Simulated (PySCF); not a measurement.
# ThO2(N2)5: forces at shaken geometries

How stiff is ThO2(N2)5? Its atoms are displaced at random by several amounts. The species was built from a template and needn't be a known compound.

Computed with PySCF 2.14.0. Level: BP86, Th Stuttgart RSC 1997 with ECP60, O def2-SVP, N def2-SVP; scalar-relativistic core potentials, no spin–orbit coupling.

4 further runs of the same task are left out: 2 for a known fault of the program, 2 that didn't finish.

### Step 1. Starting geometry

13 atoms, charge 0, spin multiplicity 1.

Bond lengths: Th1–O2 1.934 Å, Th1–O3 1.934 Å, Th1–N4 2.815 Å, Th1–N6 2.865 Å, Th1–N8 2.891 Å, Th1–N10 2.848 Å, Th1–N12 2.803 Å, N4–N5 1.116 Å, N6–N7 1.113 Å, N8–N9 1.113 Å, N10–N11 1.114 Å, N12–N13 1.116 Å. Angles: O2–Th1–O3 158.4°, O2–Th1–N4 97.6°, O2–Th1–N6 85.1°, O2–Th1–N8 79.4°, O2–Th1–N10 88.6°, O2–Th1–N12 99.7°, O3–Th1–N4 97.6°, O3–Th1–N6 85.1°, O3–Th1–N8 79.4°, O3–Th1–N10 88.6°, O3–Th1–N12 99.7°, N4–Th1–N6 71.7°, N4–Th1–N8 145.7°, N4–Th1–N10 142.6°, N4–Th1–N12 71.3°, N6–Th1–N8 73.9°, N6–Th1–N10 145.7°, N6–Th1–N12 143.0° and more.

Coordinates:

```csv
atom,x (Å),y (Å),z (Å)
Th1,0.02118,-0.02394,0.00000
O2,-0.23031,0.23604,1.89978
O3,-0.23031,0.23604,-1.89978
N4,2.83565,-0.05571,0.00000
N5,3.95138,-0.06601,0.00000
N6,0.95071,2.68571,0.00000
N7,1.26124,3.75464,0.00000
N8,-2.34721,1.63379,0.00000
N9,-3.24359,2.29338,0.00000
N10,-2.26008,-1.72809,0.00000
N11,-3.18305,-2.35130,0.00000
N12,0.88876,-2.68971,0.00000
N13,1.24651,-3.74730,0.00000
```

Formal oxidation states: Th +4. An earlier session relaxed this geometry at BP86, Th Stuttgart RSC 1997 with ECP60, O def2-SVP, N def2-SVP (singlet, point group Cs).

Its energy there is -1105.548505 Eh.

### Step 2. Atoms moved at random, σ = 0.03 Å

File run.py (the lines that set the calculation):

```python
mol = gto.M(atom='''
Th     0.01964    -0.02468     0.06989
O     -0.23723     0.30507     1.91491
O     -0.22350     0.23082    -1.90447
N      2.83616    -0.07603     0.01702
N      3.97185    -0.12232     0.02836
N      0.96230     2.70059    -0.05149
N      1.27601     3.74240    -0.04168
N     -2.41261     1.60491     0.04089
N     -3.26936     2.33118    -0.01868
N     -2.27330    -1.75105    -0.03072
N     -3.12588    -2.35797     0.01236
N      0.88558    -2.63542    -0.01242
N      1.25125    -3.77001    -0.02398''',
    basis={'Th': 'Stuttgart RSC 1997', 'O': 'def2-SVP', 'N': 'def2-SVP'},
    ecp={'Th': 'Stuttgart RSC 1997'},
    charge=0, spin=0)
mf = dft.RKS(mol, xc='B88,P86')
mf.grids.atom_grid = (50, 194)  # f atoms: unpruned, at least (60, 302)
mf = mf.density_fit()  # fitting sets: Th AutoAux, O def2-universal-JKFIT, N def2-universal-JKFIT
mf.conv_tol = 1e-08; mf.max_cycle = 55
mf.kernel(dm0)  # dm0: the density of the relaxed state
```

Run with:

```bash
OMP_NUM_THREADS=4 python run.py
```

The log of the run:

```text
init E= -1105.47387478773
  HOMO = -0.202448546557805  LUMO = -0.201193553062721  gap/eV = 0.03415
cycle= 1 E= -1104.51040636862  delta_E= 0.963  |g|= 1.35  |ddm|= 2.42
  HOMO = -0.300334747068847  LUMO = -0.293583880598568  gap/eV = 0.18370
cycle= 2 E= -1059.31791805154  delta_E= 45.2  |g|= 9.26  |ddm|= 5.55
  HOMO = -0.165385768364005  LUMO = -0.161567992279292  gap/eV = 0.10389
cycle= 3 E= -1089.70483065001  delta_E= -30.4  |g|= 4.34  |ddm|= 5.35
  HOMO = -0.263934549502395  LUMO = -0.165419738271266  gap/eV = 2.68072
cycle= 4 E= -1105.15572918757  delta_E= -15.5  |g|= 1.19  |ddm|= 4.44
  HOMO = -0.198581852367862  LUMO = -0.149791256168302  gap/eV = 1.32766
cycle= 5 E= -1105.34195413381  delta_E= -0.186  |g|= 0.917  |ddm|= 1.42
  HOMO = -0.189815535945257  LUMO = -0.140886656662379  gap/eV = 1.33142
cycle= 6 E= -1105.47292523004  delta_E= -0.131  |g|= 0.416  |ddm|= 0.795
  HOMO = -0.174356694307249  LUMO = -0.143904094102153  gap/eV = 0.82866
cycle= 7 E= -1105.46695599334  delta_E= 0.00597  |g|= 0.437  |ddm|= 0.521
  HOMO = -0.177496117579391  LUMO = -0.140336859680917  gap/eV = 1.01115
cycle= 8 E= -1105.5039572437  delta_E= -0.037  |g|= 0.169  |ddm|= 0.252
  HOMO = -0.175594551350915  LUMO = -0.142891864132487  gap/eV = 0.88989
cycle= 9 E= -1105.51156984326  delta_E= -0.00761  |g|= 0.129  |ddm|= 0.226
  HOMO = -0.176774390283647  LUMO = -0.151044547392454  gap/eV = 0.70014
cycle= 10 E= -1105.51389893675  delta_E= -0.00233  |g|= 0.118  |ddm|= 0.235
  HOMO = -0.172949818958859  LUMO = -0.15342812659567  gap/eV = 0.53121
cycle= 11 E= -1105.51553870397  delta_E= -0.00164  |g|= 0.0548  |ddm|= 0.145
  HOMO = -0.174316223569242  LUMO = -0.151043229164464  gap/eV = 0.63329
cycle= 12 E= -1105.51655587492  delta_E= -0.00102  |g|= 0.0307  |ddm|= 0.108
  HOMO = -0.174123683728258  LUMO = -0.150467949786646  gap/eV = 0.64371
cycle= 13 E= -1105.51674015245  delta_E= -0.000184  |g|= 0.00529  |ddm|= 0.0255
  HOMO = -0.174002984692194  LUMO = -0.150572988328894  gap/eV = 0.63756
cycle= 14 E= -1105.51674745747  delta_E= -7.31e-06  |g|= 0.00295  |ddm|= 0.00841
  HOMO = -0.17394776218968  LUMO = -0.150555037233596  gap/eV = 0.63655
cycle= 15 E= -1105.5167488708  delta_E= -1.41e-06  |g|= 0.00111  |ddm|= 0.00248
  HOMO = -0.173988292264479  LUMO = -0.150618165809682  gap/eV = 0.63593
cycle= 16 E= -1105.51674918858  delta_E= -3.18e-07  |g|= 0.00041  |ddm|= 0.00164
  HOMO = -0.174001806164625  LUMO = -0.150626797726434  gap/eV = 0.63607
cycle= 17 E= -1105.51674909272  delta_E= 9.59e-08  |g|= 0.000483  |ddm|= 0.000592
  HOMO = -0.173991300386287  LUMO = -0.150610833130256  gap/eV = 0.63621
cycle= 18 E= -1105.51674914105  delta_E= -4.83e-08  |g|= 6.54e-05  |ddm|= 0.000586
  HOMO = -0.173991233438308  LUMO = -0.150610593605466  gap/eV = 0.63622
cycle= 19 E= -1105.5167491419  delta_E= -8.54e-10  |g|= 2.91e-05  |ddm|= 9.11e-05
  HOMO = -0.173991414177923  LUMO = -0.15061112293067  gap/eV = 0.63621
Extra cycle  E= -1105.51674914027  delta_E= 1.63e-09  |g|= 9.55e-05  |ddm|= 8.75e-05
converged SCF energy = -1105.51674914027
```

It took 30 s on 4 threads of Arm Neoverse V1, shared host.

Result: E = -1105.516749 Eh (+0.864 eV from the relaxed state), HOMO -4.73 eV, LUMO -4.10 eV, Mulliken charge on Th1 +0.38 e, largest force component 9.754 eV/Å. The gap is small, and the closed shell wasn't tested for a lower spin-broken solution.

```csv
atom,Fx,Fy,Fz (eV/Å)
Th1,-0.010,-0.052,-2.849
O2,-0.151,0.186,1.121
O3,0.165,-0.141,1.645
N4,2.726,-0.111,0.056
N5,-2.745,0.113,-0.042
N6,-1.119,-3.743,0.021
N7,1.120,3.728,-0.003
N8,-1.218,1.057,-0.152
N9,1.260,-1.077,0.110
N10,9.742,6.929,-0.399
N11,-9.754,-6.940,0.440
N12,2.323,-7.242,0.006
N13,-2.339,7.292,0.047
```

### Step 3. Atoms moved at random, σ = 0.15 Å

File run.py (the lines that set the calculation):

```python
mol = gto.M(atom='''
Th    -0.23754     0.12617    -0.03747
O     -0.20000     0.27515     2.04269
O     -0.21740     0.22240    -1.72136
N      2.52261    -0.01835    -0.09870
N      4.13839    -0.15893     0.06610
N      1.07729     2.59488     0.13684
N      1.25112     3.66256     0.03175
N     -2.40185     1.66760    -0.04558
N     -3.27231     2.49341    -0.11554
N     -2.19078    -1.67942    -0.29335
N     -3.22492    -2.25051    -0.16337
N      0.93395    -2.76126     0.33164
N      1.48234    -3.99617    -0.13365''',
    basis={'Th': 'Stuttgart RSC 1997', 'O': 'def2-SVP', 'N': 'def2-SVP'},
    ecp={'Th': 'Stuttgart RSC 1997'},
    charge=0, spin=0)
mf = dft.RKS(mol, xc='B88,P86')
mf.grids.atom_grid = (50, 194)  # f atoms: unpruned, at least (60, 302)
mf = mf.density_fit()  # fitting sets: Th AutoAux, O def2-universal-JKFIT, N def2-universal-JKFIT
mf.conv_tol = 1e-08; mf.max_cycle = 55
mf.kernel(dm0)  # dm0: the density of the relaxed state
```

Run with:

```bash
OMP_NUM_THREADS=4 python run.py
```

The log of the run:

```text
init E= -1103.90029438158
  HOMO = -0.551495022391997  LUMO = -0.532805697551013  gap/eV = 0.50856
cycle= 1 E= -1090.49980822861  delta_E= 13.4  |g|= 4.59  |ddm|= 4.77
  HOMO = -0.739832597193187  LUMO = -0.710017933962403  gap/eV = 0.81130
cycle= 2 E= -948.504536508626  delta_E=  142  |g|= 19.4  |ddm|= 20.9
  HOMO = -0.348849212768487  LUMO = -0.34020870891108  gap/eV = 0.23512
cycle= 3 E= -1022.62916962867  delta_E= -74.1  |g|=  8.9  |ddm|= 16.6
  HOMO = -0.126543512232375  LUMO = -0.1228802938222  gap/eV = 0.09968
cycle= 4 E= -1093.08550534159  delta_E= -70.5  |g|= 6.14  |ddm|= 17.2
  HOMO = -0.162660717784931  LUMO = -0.153286030176808  gap/eV = 0.25510
cycle= 5 E= -1086.46133319176  delta_E= 6.62  |g|= 5.24  |ddm|= 6.63
  HOMO = -0.196905525364067  LUMO = -0.192254859042877  gap/eV = 0.12655
cycle= 6 E= -1078.73343894373  delta_E= 7.73  |g|= 5.84  |ddm|=  7.4
  HOMO = -0.227043594414779  LUMO = -0.21329304174746  gap/eV = 0.37417
cycle= 7 E= -1104.27362060146  delta_E= -25.5  |g|=  1.7  |ddm|= 5.54
  HOMO = -0.20879994607393  LUMO = -0.19042710640366  gap/eV = 0.49995
cycle= 8 E= -1089.83331116597  delta_E= 14.4  |g|= 5.45  |ddm|= 5.03
  HOMO = -0.253355914673138  LUMO = -0.24973899849205  gap/eV = 0.09842
cycle= 9 E= -1103.41198359842  delta_E= -13.6  |g|=  2.3  |ddm|= 4.57
  HOMO = -0.251519891423595  LUMO = -0.207877984297297  gap/eV = 1.18756
cycle= 10 E= -1104.4976296585  delta_E= -1.09  |g|= 1.49  |ddm|= 2.27
  HOMO = -0.213731039634386  LUMO = -0.193130831620585  gap/eV = 0.56056
...
cycle= 29 E= -1105.1014634228  delta_E= 4.54e-05  |g|= 0.013  |ddm|= 0.0402
  HOMO = -0.198968251719442  LUMO = -0.196196823580108  gap/eV = 0.07541
cycle= 30 E= -1105.10151871135  delta_E= -5.53e-05  |g|= 0.00479  |ddm|= 0.0305
  HOMO = -0.198989056179286  LUMO = -0.196093221576854  gap/eV = 0.07880
cycle= 31 E= -1105.10152608191  delta_E= -7.37e-06  |g|= 0.00319  |ddm|= 0.0185
  HOMO = -0.198973118913397  LUMO = -0.196128075661165  gap/eV = 0.07742
cycle= 32 E= -1105.10152771877  delta_E= -1.64e-06  |g|= 0.00129  |ddm|= 0.00633
  HOMO = -0.198965146892508  LUMO = -0.196100223608542  gap/eV = 0.07796
cycle= 33 E= -1105.1015283859  delta_E= -6.67e-07  |g|= 0.000442  |ddm|= 0.00178
  HOMO = -0.198979310388224  LUMO = -0.196107566473713  gap/eV = 0.07814
cycle= 34 E= -1105.10152832515  delta_E= 6.08e-08  |g|= 0.000726  |ddm|= 0.00104
  HOMO = -0.198974873861871  LUMO = -0.196103763123861  gap/eV = 0.07813
cycle= 35 E= -1105.10152851875  delta_E= -1.94e-07  |g|= 0.000156  |ddm|= 0.000634
  HOMO = -0.198977555988827  LUMO = -0.196105631453189  gap/eV = 0.07815
cycle= 36 E= -1105.1015284224  delta_E= 9.64e-08  |g|= 0.000282  |ddm|= 0.000449
  HOMO = -0.198973984311853  LUMO = -0.19610215635892  gap/eV = 0.07815
cycle= 37 E= -1105.10152843916  delta_E= -1.68e-08  |g|= 7e-05  |ddm|= 0.00022
  HOMO = -0.198974147548123  LUMO = -0.196104049409616  gap/eV = 0.07810
cycle= 38 E= -1105.10152844072  delta_E= -1.56e-09  |g|= 4.23e-05  |ddm|= 0.000171
  HOMO = -0.198975339821406  LUMO = -0.196097464821748  gap/eV = 0.07831
Extra cycle  E= -1105.10152846937  delta_E= -2.86e-08  |g|= 0.000364  |ddm|= 0.000717
converged SCF energy = -1105.10152846937
```

It took 51 s on 4 threads of Arm Neoverse V1, shared host.

It gives: E = -1105.101528 Eh (+12.163 eV from the relaxed state), HOMO -5.41 eV, LUMO -5.34 eV, Mulliken charge on Th1 +0.46 e, largest force component 14.267 eV/Å. The gap is small, and the closed shell wasn't tested for a lower spin-broken solution.

```csv
atom,Fx,Fy,Fz (eV/Å)
Th1,1.594,-1.028,14.267
O2,-0.302,-0.139,-2.697
O3,0.069,0.731,-11.704
N4,12.122,-1.116,1.448
N5,-12.590,1.090,-1.351
N6,-0.838,-3.843,0.245
N7,0.813,4.072,-0.298
N8,-6.665,6.296,-0.414
N9,6.341,-6.054,0.496
N10,-7.314,-4.049,1.198
N11,6.913,3.742,-1.032
N12,5.630,-12.678,-5.125
N13,-5.772,12.975,4.966
```

### Step 4. The displacements side by side

| σ (Å) | energy rise (eV) | harmonic estimate −½ F·u (eV) | largest force component (eV/Å) |
| --- | --- | --- | --- |
| 0.03 | 0.864 | 0.862 | 9.75 |
| 0.15 | 12.163 | 8.842 | 14.27 |

Every displacement raises the energy. For a harmonic well the rise equals −½ F·u; the two differ by at most 27 % here (a move with σ = 0.15 Å), from anharmonicity, the grid and the small forces left at the relaxed point. These are double-zeta-type bases without diffuse functions. Spin–orbit coupling is left out.
